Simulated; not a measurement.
Crystal: WAu.

```
W Au
1.0
     0.00000    2.74798    2.74798
     2.74798    0.00000    2.74798
     2.74798    2.74798    0.00000
W Au
1 1
Direct
  0.00000 0.00000 0.00000
  0.75000 0.75000 0.75000
```

The cell was built by a generator and needn't be a form met in nature.

| Quantity | Value |
| --- | --- |
| Program | unnamed code |
| Task | relaxation of cell and atoms |
| Functional | revPBE |
| Potentials or basis | built-in PAW |
| Cutoff | 420 eV (not typed: the program's choice for these potentials) |
| k mesh | 8 × 8 × 8 |
| Occupations | fermi-dirac, width 0.05 eV |
| Spin | no spin polarisation |

At the start: volume 20.75 Å³/atom.

Task: How do energy, volume and symmetry change on relaxing?

Result: It ends after 6 steps and the volume is 24.95 Å³/atom (+20.2 %); space group F-43m (No. 216, to 0.05 Å).

The path:
| step | energy change (eV) | largest force (eV/Å) | volume (Å³) |
| --- | --- | --- | --- |
| 1 | 0.0000 | 0.0000 | 41.50 |
| 2 | -0.7264 | 0.0000 | 47.87 |
| 3 | -0.7569 | 0.0000 | 49.31 |
| 4 | -0.7594 | 0.0000 | 49.86 |
| 5 | -0.7594 | 0.0000 | 49.90 |
| 6 | -0.7627 | 0.0000 | 49.90 |

Final structure:
```cif
data_structure
_symmetry_space_group_name_H-M 'P 1'
_symmetry_Int_Tables_number 1
_cell_length_a 4.1324
_cell_length_b 4.1324
_cell_length_c 4.1324
_cell_angle_alpha 60.000
_cell_angle_beta 60.000
_cell_angle_gamma 60.000
_cell_volume 49.90
loop_
_atom_site_label
_atom_site_type_symbol
_atom_site_fract_x
_atom_site_fract_y
_atom_site_fract_z
_atom_site_occupancy
W1 W 0.00000 0.00000 0.00000 1
Au1 Au 0.75000 0.75000 0.75000 1
```

Caveat: the volume moved by over 15 %; the plane-wave basis is chosen anew once the cell has moved, so the energies of steps on either side of that aren't comparable; the PAW data sets come from PBE, with cores solved anew for the run's functional, which leaves a small shift of forces and pressure.

Time and hardware: the revPBE cell relaxation behind this (2 atoms in its input) needed 7.8 s (wall time) on 2 threads of Arm Neoverse V2, with a peak memory of 0.34 GiB. The command was `dft run input.yaml --threads 2 --pin off --max-ram 5632MiB --backend cpu --events-out ev --progress --plain --runs-dir out`. The host was shared with other jobs. The program was a development build.
